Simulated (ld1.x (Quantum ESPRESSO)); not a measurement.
**Gadolinium: generating and testing a TM potential**

Do these settings give a usable potential? It is generated, then checked for transferability, scattering, ghosts and hardness.

Program: ld1.x (Quantum ESPRESSO) 7.5. Reference atom: PBE, scalar-relativistic, spherical and spin-unpolarised. All values are calculated.

**1. The atom and the settings**

Typed settings, in words:

```
element                 : gadolinium (Gd, Z = 64)
type                    : norm-conserving Troullier–Martins (Kleinman–Bylander form)
frozen core             : [Xe]
valence charge          : 10
reference configuration : 4f7 5d1 6s2 6p0
partial waves           : 6s (bound): rc 3.10 bohr; 5d (bound): rc 2.85 bohr; 4f (bound): rc 1.40 bohr; 6p (bound, empty): rc 3.50 bohr
local potential         : the p channel
core correction         : a·sin(br)/r model core inside 1.10 bohr
```

The outer shells as boxes (Hund's rule for the drawing; the calculation is spin-unpolarised):

```
[Xe] core
4f [↑ ][↑ ][↑ ][↑ ][↑ ][↑ ][↑ ]
5d [↑ ][  ][  ][  ][  ]
6s [↑↓]
6p [  ][  ][  ]
```

An earlier all-electron run gives the scale for the radii.

All-electron outer shells of the reference configuration (PBE, scalar-relativistic, ld1.x):

```tsv
shell	level (eV)	outermost node (bohr)	outermost maximum (bohr)
5s	-49.74	0.65	1.20
5p	-27.26	0.70	1.35
4f	-8.70	–	0.56
6s	-4.13	1.60	3.37
5d	-2.53	0.79	1.95
6p	-1.33	1.93	4.55
```

**2. Generation**

Gd.in reads:

```
 &input
   title='Gd', zed=64., rel=1, dft='PBE', iswitch=3,
   config='[Xe] 4f7 5d1 6s2 6p0',
   nld=4, rlderiv=3.80, eminld=-3.0, emaxld=5.0, deld=0.02
 /
 &inputp
   pseudotype=2, tm=.true., lloc=1,
   nlcc=.true., rcore=1.10,
   file_pseudopw='Gd.UPF', file_wfcaegen='ae.wfc', file_wfcncgen='nc.wfc', file_beta='beta', file_chi='chi'
 /
4
6S  1  0   2.00   0.00  3.10  3.10  0.0
5D  3  2   1.00   0.00  2.85  2.85  0.0
4F  4  3   7.00   0.00  1.40  1.40  0.0
6P  2  1   0.00   0.00  3.50  3.50  0.0
 &test
   configts(1)='4f7 5d1 6s2 6p0'
 /
```

On the command line:

```bash
ld1.x < Gd.in > Gd.out
```

Output in Gd.out (without the banner and most projector matrices):

```text
     Program LD1 v.7.5
     --------------------------- All-electron run ----------------------------

     Gd
     scalar relativistic calculation

     atomic number is 64.00
     dft =PBE   lsd =0 sic =0 latt =0  beta=0.20 tr2=1.0E-14
     Exchange-correlation= PBE
                           (   1   4   3   4   0   0   0)
     mesh =1263 r(mesh) = 101.10069 a.u. xmin = -7.00 dx = 0.01250
     1 Ry =  13.60569312 eV, c = 137.03599908

     n l     nl                  e(Ry)          e(Ha)          e(eV)
     1 0     1S 1( 2.00)     -3682.6465     -1841.3232    -50104.9578
     2 0     2S 1( 2.00)      -608.0523      -304.0261     -8272.9725
     2 1     2P 1( 6.00)      -541.0631      -270.5315     -7361.5380
     3 0     3S 1( 2.00)      -134.8010       -67.4005     -1834.0609
     3 1     3P 1( 6.00)      -114.0520       -57.0260     -1551.7563
     4 0     4S 1( 2.00)       -27.1531       -13.5766      -369.4372
     4 1     4P 1( 6.00)       -20.3145       -10.1572      -276.3922
     3 2     3D 1(10.00)       -86.6770       -43.3385     -1179.3013
     5 0     5S 1( 2.00)        -3.6558        -1.8279       -49.7402
     5 1     5P 1( 6.00)        -2.0039        -1.0019       -27.2641
     4 2     4D 1(10.00)       -10.8571        -5.4285      -147.7178
     4 3     4F 1( 7.00)        -0.6392        -0.3196        -8.6969
     5 2     5D 1( 1.00)        -0.1862        -0.0931        -2.5327
     6 0     6S 1( 2.00)        -0.3032        -0.1516        -4.1258
     6 1     6P 1( 0.00)        -0.0980        -0.0490        -1.3329

     final scf error:  4.0E-15 reached in  34 iterations

     Etot =  -22542.247590 Ry,  -11271.123795 Ha, -306702.903007 eV

     Ekin =   24207.990307 Ry,   12103.995153 Ha,  329366.487240 eV
     Encl =  -54990.239645 Ry,  -27495.119823 Ha, -748180.325376 eV
     Eh   =    8737.032733 Ry,    4368.516366 Ha,  118873.386168 eV
     Exc  =    -497.030984 Ry,    -248.515492 Ha,   -6762.451039 eV

     normalization and overlap integrals

     s(1S/1S) =  1.000000  <r> =   0.0219  <r2> =    0.0007  r(max) =   0.0140
     s(2S/2S) =  1.000000  <r> =   0.0933  <r2> =    0.0103  r(max) =   0.0794
     s(2P/2P) =  1.000000  <r> =   0.0824  <r2> =    0.0083  r(max) =   0.0642
     s(3S/3S) =  1.000000  <r> =   0.2444  <r2> =    0.0682  r(max) =   0.2239
     s(3P/3P) =  1.000000  <r> =   0.2430  <r2> =    0.0684  r(max) =   0.2212
     s(4S/4S) =  1.000000  <r> =   0.5528  <r2> =    0.3448  r(max) =   0.5174
     s(4P/4P) =  1.000000  <r> =   0.5851  <r2> =    0.3893  r(max) =   0.5372
     s(3D/3D) =  1.000000  <r> =   0.2212  <r2> =    0.0575  r(max) =   0.1811
     s(5S/5S) =  1.000000  <r> =   1.3324  <r2> =    1.9970  r(max) =   1.1956
     s(5P/5P) =  1.000000  <r> =   1.5609  <r2> =    2.7695  r(max) =   1.3547
     s(4D/4D) =  1.000000  <r> =   0.6359  <r2> =    0.4690  r(max) =   0.5577
     s(4F/4F) =  1.000000  <r> =   0.8661  <r2> =    0.9898  r(max) =   0.5647
     s(5D/5D) =  1.000000  <r> =   2.8481  <r2> =   10.0759  r(max) =   1.9467
     s(6S/6S) =  1.000000  <r> =   3.9903  <r2> =   18.1072  r(max) =   3.3741
     s(6P/6P) =  1.000000  <r> =   5.6409  <r2> =   36.7719  r(max) =   4.5545

     ------------------------ End of All-electron run ------------------------

     --------------------- Generating NC pseudopotential ---------------------

      Generating local pot.: lloc=1, matching radius rcloc =   3.5000

      Computing core charge for nlcc:

       r > 1.11 : true rho core
       r < 1.11 : rho core = a sin(br)/r    a=  11.04  b=   2.05

      Integrated core pseudo-charge :  12.72

      Wfc   6S  rcut= 3.130  Using Troullier-Martins method

      Wfc   5D  rcut= 2.832  Using Troullier-Martins method

      Wfc   4F  rcut= 1.407  Using Troullier-Martins method

     ------------------- End of pseudopotential generation -------------------

     [... the all-electron block is printed once more ...]


     Computing logarithmic derivative in   3.79956
     Computing logarithmic derivative in   3.79956
     Computing the partial wave expansion
     R is outside the sphere for l=    0 j= 0.00
       no projector for channel:   1
     R is outside the sphere for l=    2 j= 0.00
     R is outside the sphere for l=    3 j= 0.00

     ---------------------- Testing the pseudopotential ----------------------

     Gd
     scalar relativistic calculation

     atomic number is 64.00   valence charge is 10.00
     dft =PBE   lsd =0 sic =0 latt =0  beta=0.20 tr2=1.0E-14
     mesh =1263 r(mesh) = 101.10069 xmin = -7.00 dx = 0.01250

     n l     nl             e AE (Ry)        e PS (Ry)    De AE-PS (Ry)
     4 3     4F   1( 7.00)       -0.63921       -0.63921       -0.00000
     3 2     5D   1( 1.00)       -0.18615       -0.18615        0.00000
     1 0     6S   1( 2.00)       -0.30324       -0.30324        0.00000
     2 1     6P   1( 0.00)       -0.09796       -0.09796        0.00000

     eps = 5.5E-15  iter =  8

     Etot =  -22542.247590 Ry,  -11271.123795 Ha, -306702.903007 eV
     Etotps =   -85.563252 Ry,     -42.781626 Ha,   -1164.147354 eV

     Ekin =     195.506835 Ry,      97.753417 Ha,    2660.005997 eV
     Encl =    -122.326347 Ry,     -61.163174 Ha,   -1664.334740 eV
     Ehrt =      65.545239 Ry,      32.772619 Ha,     891.788406 eV
     Ecxc =     -34.256929 Ry,     -17.128464 Ha,    -466.089261 eV
     (Ecc =     -16.550445 Ry,      -8.275222 Ha,    -225.180275 eV)
     Epseu=    -190.032050 Ry,     -95.016025 Ha,   -2585.517755 eV

     ---------------------- End of pseudopotential test ----------------------
```

Run time: 2.4 s. Hardware: 1 thread of Neoverse-V1, shared host. This counts the later configuration tests of the new file too.

All-electron and pseudo partial waves u(r) = r·R(r), from the program's wave files:

```
r (bohr)    5d AE   5d PS   4f AE   4f PS
   0.175   0.1477  0.0027  0.2973  0.0406
   0.350  -0.1695  0.0207  0.8611  0.4232
   0.525  -0.2529  0.0648  1.0784  1.0327
   0.700  -0.1060  0.1376  1.0389  1.2348
   0.875   0.0998  0.2330  0.9076  1.0366
   1.050   0.2839  0.3383  0.7630  0.7950
   1.225   0.4238  0.4383  0.6315  0.6332
   1.400   0.5195  0.5204  0.5191  0.5191
   1.575   0.5784  0.5780  0.4256  0.4256
   1.750   0.6092  0.6104  0.3489  0.3489
   1.925   0.6197  0.6217  0.2864  0.2864
   2.100   0.6162  0.6177  0.2356  0.2356
   2.275   0.6032  0.6040  0.1945  0.1945
   2.450   0.5844  0.5846  0.1611  0.1611
   2.625   0.5620  0.5620  0.1339  0.1339
   2.800   0.5377  0.5377  0.1118  0.1118
   2.975   0.5125  0.5125  0.0936  0.0936
   3.150   0.4871  0.4871  0.0787  0.0787
   3.325   0.4619  0.4619  0.0664  0.0664
   3.500   0.4371  0.4371  0.0561  0.0561
   3.675   0.4128  0.4128  0.0475  0.0475
   3.850   0.3892  0.3892  0.0404  0.0404
   4.025   0.3662  0.3662  0.0343  0.0343
   4.200   0.3440  0.3440  0.0292  0.0292
   4.375   0.3226  0.3226  0.0249  0.0249
   4.550   0.3021  0.3021  0.0213  0.0213
```

(Part 1 of 2 ends here.)
